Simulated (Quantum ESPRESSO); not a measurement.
CmAs: single point with PBE

CmAs:

```
CELL_PARAMETERS angstrom
0.00000 2.95050 2.95050
2.95050 0.00000 2.95050
2.95050 2.95050 0.00000
ATOMIC_POSITIONS crystal
Cm 0.50000 0.50000 0.50000
As 0.00000 0.00000 0.00000
```

```json
{"Program": "Quantum ESPRESSO 7.5", "Task": "single point", "Functional": "PBE", "Potentials or basis": "unnamed-code NC SR PBE actinides with PseudoDojo", "Cutoff": "1605 eV", "Density cutoff": "6422 eV", "k mesh": "8 × 8 × 8", "Occupations": "fermi-dirac, width 0.05 eV", "Spin": "collinear spin, ferromagnetic start", "Starting moments": "[7.0, 0.0] μB"}
```

```json
{"Pressure": "1.1 GPa", "Band gap on the k mesh": "none (metal or under the smearing width)", "Net moment": "6.97 μB per cell", "Absolute moment": "7.15 μB per cell", "Site moments": "Cm +6.71; As -0.08 μB", "Valence electrons inside the program's atomic spheres": "Cm 25.05; As 14.01"}
```

Levels at points of the mesh, in eV from the Fermi level:
Spin up:
| k point | band 23 | band 24 | band 25 | band 26 | band 27 | band 28 |
| --- | --- | --- | --- | --- | --- | --- |
| (0.00, 0.00, 0.00) | 1.06 | 1.06 | 1.06 | 1.08 | 1.08 | 1.08 |
| (0.00, 0.00, -0.50) | -2.72 | -2.37 | -2.37 | 3.91 | 3.91 | 3.97 |
| (0.00, -0.50, -0.50) | -2.31 | -0.94 | -0.04 | -0.04 | 2.94 | 3.39 |
Spin down:
```tsv
k point	band 15	band 16	band 17	band 18	band 19	band 20	band 21	band 22
(0.00, 0.00, 0.00)	-11.13	-0.82	-0.82	-0.82	0.76	1.23	1.23	1.23
(0.00, 0.00, -0.50)	-9.30	-4.47	-2.08	-2.08	0.73	0.87	0.87	1.09
(0.00, -0.50, -0.50)	-10.26	-1.89	-1.00	-1.00	-0.17	0.96	0.99	1.05
```

Run time: 5 min on 2 threads of Intel(R) Xeon(R) Platinum 8488C (Sapphire Rapids), with other jobs on the host, peak memory 0.36 GiB.

Caveat: the magnetic or orbital state may not be the lowest; spin-orbit coupling is left out, which moves the levels of the heavy elements. The state reached can hang on the start; a lower one may exist.
